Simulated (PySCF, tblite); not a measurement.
# C4H5BF3P: geometry, infrared bands and NMR shifts

What infrared bands and NMR shifts should C4H5BF3P (`F[B-](F)(F)[PH+]1C=CC=C1`) show?

Computed with tblite 0.8.0 and PySCF 2.14.0, with density-fitted response routines of our own, on a single molecule in the gas phase. Atoms count from 0, in the outputs and in this text.

### Step 1. Starting geometry

14 atoms, charge 0, multiplicity 1; geometry from: force field or distance geometry start.

Bonds of the start (Å): F0–B1 1.46, B1–F2 1.46, B1–F3 1.46, B1–P4 1.88, P4–C5 1.77, C5–C6 1.32, C6–C7 1.47, C7–C8 1.33, C8–P4 1.77, P4–H9 1.41, C5–H10 1.08, C6–H11 1.08, C7–H12 1.09, C8–H13 1.08.

### Step 2. Optimising the geometry with GFN2-xTB

What the job is given:

```
{"job": {"kind": "relax", "xc": "GFN2-xTB", "basis": "xTB"}, "charge": 0, "multiplicity": 1}
F      1.890300    -0.472000     1.465600
B      2.086800    -0.189600     0.044300
F      2.745900    -1.340700    -0.567800
F      2.937600     0.986200    -0.098800
P      0.423100     0.123600    -0.777800
C     -0.547700     1.315200     0.106400
C     -1.632400     0.767200     0.622400
C     -1.751600    -0.664100     0.332900
C     -0.751900    -1.146800    -0.400500
H      0.496800     0.403400    -2.158100
H     -0.281700     2.356700     0.222400
H     -2.359500     1.315300     1.211600
H     -2.587100    -1.279200     0.680300
H     -0.669200    -2.175600    -0.719900
```

Run with:

```sh
OMP_NUM_THREADS=1 python probes_run.py task.json out
```

One launch serves the whole session: the jobs run in the order shown.

Output:

```text
step      E/eV     max force
  0    -792.74974    4.048
  1    -793.14062    2.349
  2    -793.34161    0.668
  3    -793.36395    0.432
  4    -793.38748    0.313
  5    -793.41119    0.312
  6    -793.42284    0.300
  7    -793.43248    0.219
  8    -793.44135    0.277
  9    -793.45192    0.320
 10    -793.45989    0.225
 11    -793.46382    0.187
 12    -793.46714    0.206
 13    -793.47144    0.171
 14    -793.47526    0.214
 15    -793.47786    0.169
 16    -793.47922    0.092
 17    -793.48002    0.083
 18    -793.48078    0.091
 19    -793.48130    0.067
 20    -793.48154    0.034
 21    -793.48169    0.031
 22    -793.48186    0.040
 23    -793.48203    0.048
 24    -793.48218    0.041
 25    -793.48229    0.026
 26    -793.48240    0.040
 27    -793.48254    0.050
 28    -793.48272    0.047
 29    -793.48290    0.046
 30    -793.48301    0.029
 31    -793.48306    0.015
 32    -793.48308    0.012
 33    -793.48309    0.011
 34    -793.48310    0.011
 35    -793.48312    0.010
```

The steps of the relaxation: (not every step is listed)

```
step  energy from step 0 (eV)  largest force (eV/Å)
   0                   0.0000                4.0484
   1                  -0.3909                2.3494
   2                  -0.5919                0.6683
   3                  -0.6142                0.4325
   4                  -0.6377                0.3133
   5                  -0.6615                0.3124
   6                  -0.6731                0.2999
   7                  -0.6827                0.2191
   8                  -0.6916                0.2772
  10                  -0.7101                0.2248
  12                  -0.7174                0.2065
  14                  -0.7255                0.2142
  16                  -0.7295                0.0925
  18                  -0.7310                0.0912
  20                  -0.7318                0.0342
  22                  -0.7321                0.0399
  24                  -0.7324                0.0415
  26                  -0.7327                0.0399
  28                  -0.7330                0.0466
  30                  -0.7333                0.0289
  31                  -0.7333                0.0152
  32                  -0.7333                0.0121
  33                  -0.7333                0.0114
  34                  -0.7334                0.0114
  35                  -0.7334                0.0100
```

Close pairs (by a distance rule), those that changed most:

```csv
bond,before (Å),after (Å),change (Å)
B1–P4,1.882,2.223,+0.341
B1–F2,1.461,1.337,-0.124
F0–B1,1.462,1.341,-0.122
B1–F3,1.458,1.337,-0.121
C5–C6,1.320,1.348,+0.027
P4–H9,1.410,1.387,-0.023
C6–C7,1.465,1.443,-0.023
P4–C8,1.771,1.791,+0.020
```

The final coordinates are the input of the step that follows.

### Step 3. Harmonic vibrations with GFN2-xTB

What the job is given:

```
{"job": {"kind": "ir", "xc": "GFN2-xTB", "basis": "xTB"}, "charge": 0, "multiplicity": 1}
F      1.961449    -0.463698     1.424477
B      2.376908    -0.240687     0.169627
F      2.845797    -1.306561    -0.487789
F      3.034999     0.905860    -0.031873
P      0.405946     0.127363    -0.791004
C     -0.601067     1.354057     0.039653
C     -1.658353     0.753582     0.620664
C     -1.780200    -0.654176     0.329869
C     -0.816797    -1.143024    -0.475624
H      0.247609     0.418599    -2.137996
H     -0.324791     2.389096     0.138635
H     -2.378940     1.262189     1.240906
H     -2.595169    -1.239476     0.724505
H     -0.718071    -2.163596    -0.801152
```

Output:

```text
mode    cm-1     km/mol
  1      17.6      0.11
  2      34.9      1.08
  3      47.3      0.04
  4     157.9     16.85
  5     190.5     23.17
  6     197.8      0.40
  7     326.8      3.26
  8     395.7     14.40
  9     402.8     15.17
 10     438.0      4.26
 11     475.8    545.16
 12     549.0     21.56
 13     643.6     19.45
 14     671.9      0.03
 15     703.7      2.60
 16     765.7    179.96
 17     785.3      0.72
 18     791.7     88.35
 19     817.7     47.50
 20     862.8      5.63
 21     873.6      1.50
 22     891.0      0.86
 23    1019.6      0.33
 24    1079.1      1.07
 25    1086.3      0.62
 26    1181.3    369.09
 27    1192.0    361.75
 28    1218.9      6.09
 29    1307.1      0.42
 30    1478.6      5.91
 31    1573.7      0.00
 32    2318.2    141.02
 33    3095.3      8.38
 34    3102.1     16.85
 35    3117.4      2.82
 36    3118.1      2.87
```

The strongest bands and the atoms that carry them (share of the mass-weighted mode):

```csv
cm⁻¹,km/mol,atoms
190,23.2,"F0 38 %, P4 24 %"
476,545.2,"B1 58 %, F3 11 %, F2 11 %, F0 11 %"
766,180.0,"H13 17 %, H10 17 %"
792,88.3,"C5 18 %, C8 18 %, F0 11 %"
818,47.5,"C5 18 %, C8 17 %, F0 10 %"
1181,369.1,"B1 73 %, F0 17 %"
1192,361.8,"B1 73 %, F2 13 %, F3 13 %"
2318,141.0,H9 97 %
```

### Step 4. Nuclear shieldings: PBE0/pcSseg-1

The job, as its differences from that of step 3:

```diff
@@ -1,2 +1,2 @@
-{"job": {"kind": "ir", "xc": "GFN2-xTB", "basis": "xTB"}, "charge": 0, "multiplicity": 1}
+{"job": {"kind": "nmr", "xc": "PBE0", "basis": "pcSseg-1"}, "charge": 0, "multiplicity": 1}
 F      1.961449    -0.463698     1.424477
```

With the program's defaults for keys left out, this is: GIAO PBE0/pcSseg-1 NMR shielding, non-relativistic, gas phase.

Output:

```text
coarse grid: 13416 points
cycle   1  E = -820.4388798046  dE =  1.367e+00  |g| = 8.230e-01  |ddm| = 3.512e+00
cycle   2  E = -820.3505271949  dE =  8.835e-02  |g| = 1.144e+00  |ddm| = 1.261e+00
cycle   3  E = -820.5533252004  dE = -2.028e-01  |g| = 5.625e-02  |ddm| = 7.344e-01
cycle   4  E = -820.5534403421  dE = -1.151e-04  |g| = 5.332e-02  |ddm| = 9.703e-02
cycle   5  E = -820.5541385899  dE = -6.982e-04  |g| = 9.423e-03  |ddm| = 4.741e-02
cycle   6  E = -820.5541594982  dE = -2.091e-05  |g| = 2.784e-03  |ddm| = 9.994e-03
cycle   7  E = -820.5541610760  dE = -1.578e-06  |g| = 6.919e-04  |ddm| = 3.038e-03
final grid: 129640 points
cycle   8  E = -820.6191052905  dE = -5.778e-05  |g| = 7.585e-03  |ddm| = 2.731e-02
cycle   9  E = -820.6190958665  dE =  9.424e-06  |g| = 9.634e-03  |ddm| = 1.518e-02
cycle  10  E = -820.6191185789  dE = -2.271e-05  |g| = 1.179e-03  |ddm| = 9.972e-03
cycle  11  E = -820.6191189059  dE = -3.269e-07  |g| = 4.680e-04  |ddm| = 1.462e-03
cycle  12  E = -820.6191189600  dE = -5.412e-08  |g| = 7.098e-05  |ddm| = 4.018e-04
cycle  13  E = -820.6191189611  dE = -1.106e-09  |g| = 1.942e-05  |ddm| = 8.211e-05
cycle  14  E = -820.6191189612  dE = -6.958e-11  |g| = 6.057e-06  |ddm| = 1.889e-05
converged SCF energy = -820.6191189612

GIAO shielding tensors (ppm)
atom      isotropic    diamagn.    paramagn.     s11        s22        s33       span
  0 F      294.577     470.258    -175.680    218.836    298.477    366.419    147.584
  1 B       98.411     187.045     -88.633     88.113    102.730    104.391     16.278
  2 F      290.923     466.600    -175.677    213.475    294.170    365.124    151.649
  3 F      290.856     466.617    -175.761    213.472    293.965    365.130    151.658
  4 P      376.723     970.627    -593.904    301.509    383.835    444.826    143.317
  5 C       52.911     262.713    -209.802    -48.532     45.239    162.026    210.557
  6 C       33.518     254.730    -221.212    -75.647     30.903    145.297    220.944
  7 C       33.537     254.727    -221.190    -75.614     30.927    145.298    220.913
  8 C       52.922     262.720    -209.799    -48.541     45.252    162.054    210.595
  9 H       26.336      29.907      -3.571     21.984     23.286     33.739     11.755
 10 H       24.848      32.010      -7.162     22.865     24.907     26.772      3.907
 11 H       24.181      30.715      -6.534     22.414     22.552     27.577      5.162
 12 H       24.183      30.716      -6.533     22.416     22.555     27.578      5.163
 13 H       24.850      32.011      -7.161     22.868     24.907     26.774      3.906
```

Wall time 72 s (1 thread, shared host).

Shifts follow as δ = σ(reference) − σ, with reference shieldings (ppm) from runs at the same level and on the same kind of geometry: ¹H TMS 31.72, ¹³C TMS 186.9, ¹⁹F CFCl3 170.9, ³¹P H3PO4 318.4, ¹¹B BF3·OEt2 100.1. The references are single molecules in the gas phase, so shifts against H2O, NH3, PH3, H3PO4 or CFCl3 are not on the usual liquid scales and can be off by tens of ppm. Atoms listed in one row are averaged.

```
     atoms                                                      environment  σ (ppm)  δ (ppm)  δ scaled to CDCl3
    C6, C7                                                        alkene CH     33.5    153.4              147.8
    C5, C8                                                        alkene CH     52.9    134.0              128.9
  H11, H12                                         hydrogen on an alkene CH    24.18     7.54               7.21
  H10, H13                                         hydrogen on an alkene CH    24.85     6.87               6.58
        H9  hydrogen on a phosphorus bonded to 2 C, B, in a 5-membered ring    26.34     5.38                  –
F0, F2, F3                                             fluorine bonded to B    292.1   -121.2                  –
        B1                                           boron bonded to 3 F, P     98.4      1.7                  –
        P4             phosphorus bonded to 2 C, B, H, in a 5-membered ring    376.7    -58.3                  –
```

The scaled column applies a straight-line fit of computed shieldings to shifts measured in CDCl3, and one for carbons that bear F (root-mean-square error 0.16 ppm for H, 1.9 ppm for C).

The run also stored atomic charges by several schemes (e):

```
     atoms  Mulliken    IAO  Hirshfeld  ESP fit
F0, F2, F3     -0.33  -0.37      -0.19    -0.32
        B1      0.88   0.72       0.23     0.66
        P4      0.29   0.67       0.29     0.33
    C5, C8     -0.35  -0.37      -0.09    -0.38
    C6, C7     -0.05  -0.13      -0.03    -0.05
```

Mayer bond orders: F0–B1 1.01, B1–F2 1.02, B1–F3 1.02, B1–P4 0.27, P4–C5 0.99, C5–C6 1.75, C6–C7 1.12, C7–C8 1.75, C8–P4 0.99.

Ring of atoms P4, C5, C6, C7, C8: NICS(0) -3.8, NICS(1) -5.6, NICS(1)zz -10.7 ppm (means of both faces).

### Step 5. Results

| quantity | value |
| --- | --- |
| strongest single infrared mode (GFN2-xTB) | 476 cm⁻¹, 545 km/mol |
| zero-point energy (GFN2-xTB) | 52.8 kcal/mol |
| ¹³C shifts against TMS (PBE0/pcSseg-1, means over atoms taken as alike) | 153.4, 134.0 ppm |
| ¹H shifts against TMS (PBE0/pcSseg-1, means over atoms taken as alike) | 7.54, 6.87, 5.38 ppm |
| ¹⁹F shifts against CFCl3 (PBE0/pcSseg-1, means over atoms taken as alike) | -121.2 ppm |
| ¹¹B shifts against BF3·OEt2 (PBE0/pcSseg-1) | 1.7 ppm |
| ³¹P shifts against H3PO4 (PBE0/pcSseg-1) | -58.3 ppm |

What this shows: The optimisation took 35 steps and gained 0.733 eV; among the close pairs (by a distance rule), B1–P4 changed most, from 1.882 to 2.223 Å. All 36 modes are real, so the xTB geometry is a minimum. The strongest single mode, at 476 cm⁻¹, moves mainly B1. Unscaled tight-binding wavenumbers are off by several per cent, some by more. Its intensities can rank the bands wrongly.
